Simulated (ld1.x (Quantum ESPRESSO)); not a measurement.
**Pseudopotential generation for rubidium: ultrasoft, PBEsol**

Aim: build the potential from the settings below, then test how well it stands in for the atom: other configurations, scattering, ghost states and the plane-wave cutoff that it needs.

Method: ld1.x (Quantum ESPRESSO) 7.5, PBEsol, scalar-relativistic.

## (1) The atom and the settings

The settings as typed:

* element: rubidium (Rb, Z = 37)
* type: ultrasoft
* frozen core: [Ar] 3d10
* valence charge: 9
* reference configuration: 4s2 4p6 5s1 5p0
* partial waves: 4s (bound): rcut 2.30, rcutus 2.85 bohr; 5s (bound): rcut 2.30, rcutus 2.85 bohr; 4p (bound): rcut 2.40, rcutus 2.75 bohr; 5p (bound, empty): rcut 2.40, rcutus 2.75 bohr; 4d channel at 0.05 Ry: rcut 1.75, rcutus 2.40 bohr; 4d channel at 0.6 Ry: rcut 1.75, rcutus 2.40 bohr
* local potential: all-electron potential smoothed inside 1.85 bohr (lloc = -1)
* core correction: a·sin(br)/r model core inside 1.95 bohr
* augmentation charge: built from norm-conserving waves at rcut, not smoothed further

The nodes and maxima of the atom's own shells, from an earlier all-electron run, set the scale for the radii.

All-electron outer shells of the reference configuration (PBEsol, scalar-relativistic, ld1.x):

```
shell  level (eV)  outermost node (bohr)  outermost maximum (bohr)
   3p     -224.65                   0.19                      0.44
   3d     -103.99                      –                      0.39
   4s      -31.91                   0.62                      1.25
   4p      -15.98                   0.64                      1.42
   5s       -2.22                   1.79                      4.43
   5p       -0.74                   2.20                      6.14
```

## (2) The generation run

File Rb.in:

```
 &input
   title='Rb', zed=37., rel=1, dft='PBESOL', iswitch=3,
   config='[Kr] 4d-2 5s1 5p0',
   nld=3, rlderiv=3.10, eminld=-4.0, emaxld=5.0, deld=0.02
 /
 &inputp
   pseudotype=3, tm=.true., lloc=-1, rcloc=1.85,
   nlcc=.true., rcore=1.95,
   file_pseudopw='Rb.UPF', file_wfcaegen='ae.wfc', file_wfcncgen='nc.wfc', file_beta='beta', file_chi='chi', file_wfcusgen='us.wfc'
 /
6
4S  1  0   2.00   0.00  2.30  2.85  0.0
5S  2  0   1.00   0.00  2.30  2.85  0.0
4P  2  1   6.00   0.00  2.40  2.75  0.0
5P  3  1   0.00   0.00  2.40  2.75  0.0
4D  3  2  -2.00   0.05  1.75  2.40  0.0
4D  3  2  -2.00   0.60  1.75  2.40  0.0
 &test
   configts(1)='4s2 4p6 5s1 5p0'
 /
```

Run with:

```sh
ld1.x < Rb.in > Rb.out
```

The output, Rb.out (without the banner and most projector matrices):

```text
     Program LD1 v.7.5
     --------------------------- All-electron run ----------------------------

     Rb
     scalar relativistic calculation

     atomic number is 37.00
     dft =PBESOL   lsd =0 sic =0 latt =0  beta=0.20 tr2=1.0E-14
     Exchange-correlation= PBESOL
                           (   1   4  10   8   0   0   0)
     mesh =1219 r(mesh) = 100.89517 a.u. xmin = -7.00 dx = 0.01250
     1 Ry =  13.60569312 eV, c = 137.03599908

     n l     nl                  e(Ry)          e(Ha)          e(eV)
     1 0     1S 1( 2.00)     -1104.1761      -552.0880    -15023.0808
     2 0     2S 1( 2.00)      -147.5052       -73.7526     -2006.9111
     2 1     2P 1( 6.00)      -130.7933       -65.3966     -1779.5330
     3 0     3S 1( 2.00)       -21.8699       -10.9349      -297.5545
     3 1     3P 1( 6.00)       -16.5117        -8.2559      -224.6534
     4 0     4S 1( 2.00)        -2.3450        -1.1725       -31.9055
     4 1     4P 1( 6.00)        -1.1744        -0.5872       -15.9783
     3 2     3D 1(10.00)        -7.6431        -3.8216      -103.9899
     5 0     5S 1( 1.00)        -0.1633        -0.0817        -2.2222
     5 1     5P 1( 0.00)        -0.0542        -0.0271        -0.7372

     final scf error:  4.3E-15 reached in  36 iterations

     Etot =   -5958.688803 Ry,   -2979.344401 Ha,  -81072.091263 eV

     Ekin =    6102.143160 Ry,    3051.071580 Ha,   83023.887221 eV
     Encl =  -14364.473601 Ry,   -7182.236801 Ha, -195438.619689 eV
     Eh   =    2501.207354 Ry,    1250.603677 Ha,   34030.659694 eV
     Exc  =    -197.565715 Ry,     -98.782857 Ha,   -2688.018490 eV

     normalization and overlap integrals

     s(1S/1S) =  1.000000  <r> =   0.0403  <r2> =    0.0022  r(max) =   0.0264
     s(2S/2S) =  1.000000  <r> =   0.1779  <r2> =    0.0373  r(max) =   0.1498
     s(2P/2P) =  1.000000  <r> =   0.1552  <r2> =    0.0294  r(max) =   0.1196
     s(3S/3S) =  1.000000  <r> =   0.5110  <r2> =    0.2999  r(max) =   0.4500
     s(3P/3P) =  1.000000  <r> =   0.5191  <r2> =    0.3150  r(max) =   0.4444
     s(4S/4S) =  1.000000  <r> =   1.4551  <r2> =    2.4163  r(max) =   1.2543
     s(4P/4P) =  1.000000  <r> =   1.7257  <r2> =    3.4616  r(max) =   1.4213
     s(3D/3D) =  1.000000  <r> =   0.5255  <r2> =    0.3385  r(max) =   0.3922
     s(5S/5S) =  1.000000  <r> =   5.2495  <r2> =   31.6614  r(max) =   4.4330
     s(5P/5P) =  1.000000  <r> =   7.5310  <r2> =   65.6566  r(max) =   6.1354

     ------------------------ End of All-electron run ------------------------

     --------------------- Generating US pseudopotential ---------------------

      Generating local potential from pseudized AE potential:
      Matching radius rcloc =   1.8500

      Local pseudo, rcloc= 1.848 Estimated cut-off energy=     7.26 Ry

      Computing core charge for nlcc:

       r > 1.97 : true rho core
       r < 1.97 : rho core = a sin(br)/r    a=   0.03  b=   1.47

      Integrated core pseudo-charge :   0.05

      Wfc   4S  rcut= 2.314  Using Troullier-Martins method
      Wfc-us  4S rcutus= 2.827  Estimated cut-off energy=     7.09 Ry

      Wfc   5S  rcut= 2.314  Using Troullier-Martins method
      Wfc-us  5S rcutus= 2.827  Estimated cut-off energy=    14.56 Ry

      Wfc   4P  rcut= 2.373  Using Troullier-Martins method
      Wfc-us  4P rcutus= 2.757  Estimated cut-off energy=    11.09 Ry

      Wfc   5P  rcut= 2.373  Using Troullier-Martins method
      Wfc-us  5P rcutus= 2.757  Estimated cut-off energy=    20.46 Ry

      Wfc   4D  rcut= 1.758  Using Troullier-Martins method
      Wfc-us  4D rcutus= 2.373  Estimated cut-off energy=    19.39 Ry

      Wfc   4D  rcut= 1.758  Using Troullier-Martins method
      Wfc-us  4D rcutus= 2.373  Estimated cut-off energy=    20.57 Ry

     ------------------- End of pseudopotential generation -------------------

     [... the all-electron block is printed once more ...]


     Computing logarithmic derivative in   3.10450

       Warning: n=1, l=0 expected 0 nodes, found 1
       Setting wfc to zero for this iteration
       (This warning will only be printed once per wavefunction)

     Message from routine run_pseudo:
     Warning: convergence not achieved
     Computing logarithmic derivative in   3.10450
     Computing the partial wave expansion
     R is outside the sphere for l=    0 j= 0.00
     R is outside the sphere for l=    0 j= 0.00
     R is outside the sphere for l=    1 j= 0.00
     R is outside the sphere for l=    1 j= 0.00
     R is outside the sphere for l=    2 j= 0.00
     R is outside the sphere for l=    2 j= 0.00

     ---------------------- Testing the pseudopotential ----------------------

     Rb
     scalar relativistic calculation

     atomic number is 37.00   valence charge is  9.00
     dft =PBESOL   lsd =0 sic =0 latt =0  beta=0.20 tr2=1.0E-14
     mesh =1219 r(mesh) = 100.89517 xmin = -7.00 dx = 0.01250

     n l     nl             e AE (Ry)        e PS (Ry)    De AE-PS (Ry)
     1 0     4S   1( 2.00)       -2.34501       -2.40976        0.06474  !
     2 1     4P   1( 6.00)       -1.17438       -1.23422        0.05983  !
     2 0     5S   1( 1.00)       -0.16333       -0.14630       -0.01703  !
     3 1     5P   1( 0.00)       -0.05418       -0.06345        0.00926  !

     eps = 1.5E-13  iter =201

     Etot =   -5958.688803 Ry,   -2979.344401 Ha,  -81072.091263 eV
     Etotps =   -48.596595 Ry,     -24.298298 Ha,    -661.190365 eV

     Ekin =       9.972725 Ry,       4.986362 Ha,     135.685834 eV
     Encl =     -99.577305 Ry,     -49.788652 Ha,   -1354.818249 eV
     Ehrt =      38.341028 Ry,      19.170514 Ha,     521.656258 eV
     Ecxc =      -7.195874 Ry,      -3.597937 Ha,     -97.904849 eV
     (Ecc =      -0.012467 Ry,      -0.006234 Ha,      -0.169625 eV)
     Epseu=       9.862830 Ry,       4.931415 Ha,     134.190641 eV

     ---------------------- End of pseudopotential test ----------------------
```

Wall time 3.4 s (1 thread of Neoverse-V1, shared host). (Generation and the later configuration tests together.)

All-electron and pseudo partial waves u(r) = r·R(r), from the program's wave files:

```csv
r (bohr),5p AE,5p PS
0.143,-0.0291,-0.0092
0.285,0.0572,-0.0350
0.428,0.0692,-0.0739
0.570,0.0250,-0.1193
0.713,-0.0331,-0.1651
0.855,-0.0824,-0.2039
0.998,-0.1164,-0.2310
1.140,-0.1341,-0.2426
1.283,-0.1380,-0.2379
1.425,-0.1309,-0.2183
1.568,-0.1154,-0.1867
1.710,-0.0943,-0.1477
1.853,-0.0692,-0.1051
1.995,-0.0420,-0.0631
2.138,-0.0134,-0.0238
2.280,0.0153,0.0113
2.423,0.0439,0.0429
2.565,0.0716,0.0715
2.708,0.0985,0.0985
2.850,0.1242,0.1242
2.992,0.1486,0.1486
3.135,0.1720,0.1720
3.278,0.1941,0.1941
3.420,0.2148,0.2148
3.563,0.2344,0.2344
3.705,0.2527,0.2527
```

## (3) Transferability test

File Rb.test.in:

```
 &input
   title='Rb', zed=37., rel=1, dft='PBESOL', iswitch=2,
   config='[Kr] 4d-2 5s1 5p0'
 /
 &test
   file_pseudo='Rb.UPF', nconf=6,
   configts(1)='4s2 4p6 5s1 5p0',
   configts(2)='4s2 4p6 5s0 5p0',
   configts(3)='4s2 4p6 5s0.5 5p0',
   configts(4)='4s2 4p6 5s0 5p1',
   configts(5)='4s2 4p5 5s1 5p0',
   configts(6)='4s1 4p6 5s1 5p0'
 /
```

Run with:

```sh
ld1.x < Rb.test.in > Rb.test.out
```

Rb.test.out, the pseudopotential blocks, each with the warnings that came before it:

```text
     Warning: convergence not achieved
     Warning: n=1, l=0 expected 0 nodes, found 1
     ---------------------- Testing the pseudopotential ----------------------

     Rb
     scalar relativistic calculation

     atomic number is 37.00   valence charge is  9.00
     dft =PBESOL   lsd =0 sic =0 latt =0  beta=0.20 tr2=1.0E-14
     mesh =1219 r(mesh) = 100.89517 xmin = -7.00 dx = 0.01250

     n l     nl             e AE (Ry)        e PS (Ry)    De AE-PS (Ry)
     1 0     4S   1( 2.00)       -2.34501       -2.40976        0.06474  !
     2 1     4P   1( 6.00)       -1.17438       -1.23422        0.05983  !
     2 0     5S   1( 1.00)       -0.16333       -0.14630       -0.01703  !
     3 1     5P   1( 0.00)       -0.05418       -0.06345        0.00926  !

     eps = 1.6E-11  iter =201

     Etot =   -5958.688803 Ry,   -2979.344401 Ha,  -81072.091264 eV
     Etotps =   -48.596595 Ry,     -24.298298 Ha,    -661.190365 eV

     Ekin =       9.972725 Ry,       4.986362 Ha,     135.685834 eV
     Encl =     -99.577305 Ry,     -49.788652 Ha,   -1354.818249 eV
     Ehrt =      38.341028 Ry,      19.170514 Ha,     521.656258 eV
     Ecxc =      -7.195874 Ry,      -3.597937 Ha,     -97.904849 eV
     (Ecc =      -0.012467 Ry,      -0.006234 Ha,      -0.169625 eV)
     Epseu=       9.862830 Ry,       4.931415 Ha,     134.190641 eV

     ---------------------- End of pseudopotential test ----------------------

     Warning: convergence not achieved
     ---------------------- Testing the pseudopotential ----------------------

     Rb
     [...]
     n l     nl             e AE (Ry)        e PS (Ry)    De AE-PS (Ry)
     1 0     4S   1( 2.00)       -2.76499       -2.77055        0.00556  !
     2 1     4P   1( 6.00)       -1.59061       -1.59392        0.00331
     2 0     5S   1( 0.00)       -0.43469       -0.35483       -0.07986  !
     3 1     5P   1( 0.00)       -0.25811       -0.22910       -0.02901  !

     eps = 2.8E-12  iter =201

     Etot =   -5958.389741 Ry,   -2979.194870 Ha,  -81068.022321 eV
     Etotps =   -48.338043 Ry,     -24.169022 Ha,    -657.672584 eV
     dEtot_ae =       0.299062 Ry
     dEtot_ps =       0.258552 Ry,   Delta E=       0.040510 Ry

     [...]
     ---------------------- End of pseudopotential test ----------------------

     Warning: convergence not achieved
     ---------------------- Testing the pseudopotential ----------------------

     Rb
     [...]
     n l     nl             e AE (Ry)        e PS (Ry)    De AE-PS (Ry)
     1 0     4S   1( 2.00)       -2.54021       -2.57930        0.03909  !
     2 1     4P   1( 6.00)       -1.36837       -1.40345        0.03508  !
     2 0     5S   1( 0.50)       -0.29712       -0.25967       -0.03745  !
     3 1     5P   1( 0.00)       -0.16081       -0.16150        0.00069

     eps = 2.1E-12  iter =201

     Etot =   -5958.574056 Ry,   -2979.287028 Ha,  -81070.530057 eV
     Etotps =   -48.495068 Ry,     -24.247534 Ha,    -659.809015 eV
     dEtot_ae =       0.114747 Ry
     dEtot_ps =       0.101527 Ry,   Delta E=       0.013219 Ry

     [...]
     ---------------------- End of pseudopotential test ----------------------

     Warning: convergence not achieved
     ---------------------- Testing the pseudopotential ----------------------

     Rb
     [...]
     n l     nl             e AE (Ry)        e PS (Ry)    De AE-PS (Ry)
     1 0     4S   1( 2.00)       -2.45284       -2.47549        0.02264  !
     2 1     4P   1( 6.00)       -1.27989       -1.30138        0.02150  !
     2 0     5S   1( 0.00)       -0.20920       -0.17345       -0.03575  !
     3 1     5P   1( 1.00)       -0.09748       -0.09411       -0.00336

     eps = 2.3E-13  iter =201

     Etot =   -5958.579114 Ry,   -2979.289557 Ha,  -81070.598870 eV
     Etotps =   -48.516418 Ry,     -24.258209 Ha,    -660.099491 eV
     dEtot_ae =       0.109689 Ry
     dEtot_ps =       0.080178 Ry,   Delta E=       0.029511 Ry

     [...]
     ---------------------- End of pseudopotential test ----------------------
```

2 tests gave no usable energy difference (4s2 4p5 5s1 5p0; 4s1 4p6 5s1 5p0); the test run stopped with "negative rho".

The tests as a table, with energies relative to 4s2 4p6 5s1 5p0. A star marks tests that logged a warning.

| valence configuration | charge | ΔE all-electron (eV) | error AE − PS (meV) |
| --- | --- | --- | --- |
| 4s2 4p6 5s0 5p0 * | +1 | 4.069 | +551 |
| 4s2 4p6 5s0.5 5p0 * | +0.5 | 1.561 | +180 |
| 4s2 4p6 5s0 5p1 * | 0 | 1.492 | +402 |

## (4) Logarithmic derivatives

Taken from the files of the generation run. The phase is arctan(r·u′/u) with u = r·R, unwrapped, with energies in Ry. A pole is an energy at which the radial function vanishes at the test radius. The pseudo phase is shifted by a multiple of π to meet the all-electron one at the reference energy. Levels narrower than the energy grid can be missing from the poles. Left out: s, p, where the overlap operator is not positive , so their phases aren't trusted. The last column is the largest difference on the grid between −1 and +1 Ry.

```tsv
channel	radius (bohr)	reference (Ry)	poles AE	poles PS	window around the reference with phases within 0.05 rad (Ry)	largest difference near zero (rad)
d	3.10	0.05	0.95	0.89, 4.62	not even at the reference energy	0.261
```

Phases (rad) along the scan:

```csv
E (Ry),d AE,d PS
-4.00,1.410,1.409
-3.52,1.399,1.398
-3.04,1.386,1.385
-2.56,1.369,1.367
-2.08,1.347,1.344
-1.60,1.314,1.310
-1.12,1.260,1.254
-0.64,1.153,1.135
-0.16,0.781,0.685
0.32,-0.971,-1.097
0.80,-1.508,-1.535
1.28,-1.669,-1.685
1.76,-1.799,-1.819
2.24,-2.017,-2.076
2.72,-2.814,-3.160
3.20,-4.129,-4.281
3.68,-4.462,-4.534
4.16,-4.582,-4.642
4.64,-4.647,-4.715
```

## (5) Cutoff and ghost test in a Bessel basis

A separate test, outside the generator: the pseudo-atom's Hamiltonian at the reference potential is diagonalised in spherical Bessel functions j_l(qr) that vanish at 20 bohr, with q² up to the cutoff.

No cutoffs are read. The overlap operator is not positive in s, p (lowest eigenvalue -0.331), so the test is not defined there. The ghost test is not conclusive.

## (6) Results

| quantity | value |
| --- | --- |
| cutoffs | not determined |
| bound ghosts | not determined |
| largest miss of a reference level | 881 meV (4s) |
| largest test error (AE − PS) | +551 meV, for 4s2 4p6 5s0 5p0 (one of 4 tests with a warning) (2 tests unsolved) |
| largest phase difference near zero energy, channels read | 0.261 rad |
| lowest eigenvalue of the overlap (Bessel basis) | -0.331 (p) |

**Reading.** The overlap operator is not positive definite in s, p, so a plane-wave run would break down once the basis is large enough. Already in the reference configuration the 4s level is off by 881 meV. The worst unpolarised test, 4s2 4p6 5s0 5p0, is off by 551 meV on 4.1 eV; by total energies transferability rates as poor. The test run broke off, so later configurations gave nothing; the verdict rests on few tests. No cutoffs are read. Ghosts could not be judged. Near zero energy the largest phase difference among the channels read is 0.26 rad, in the d channel.
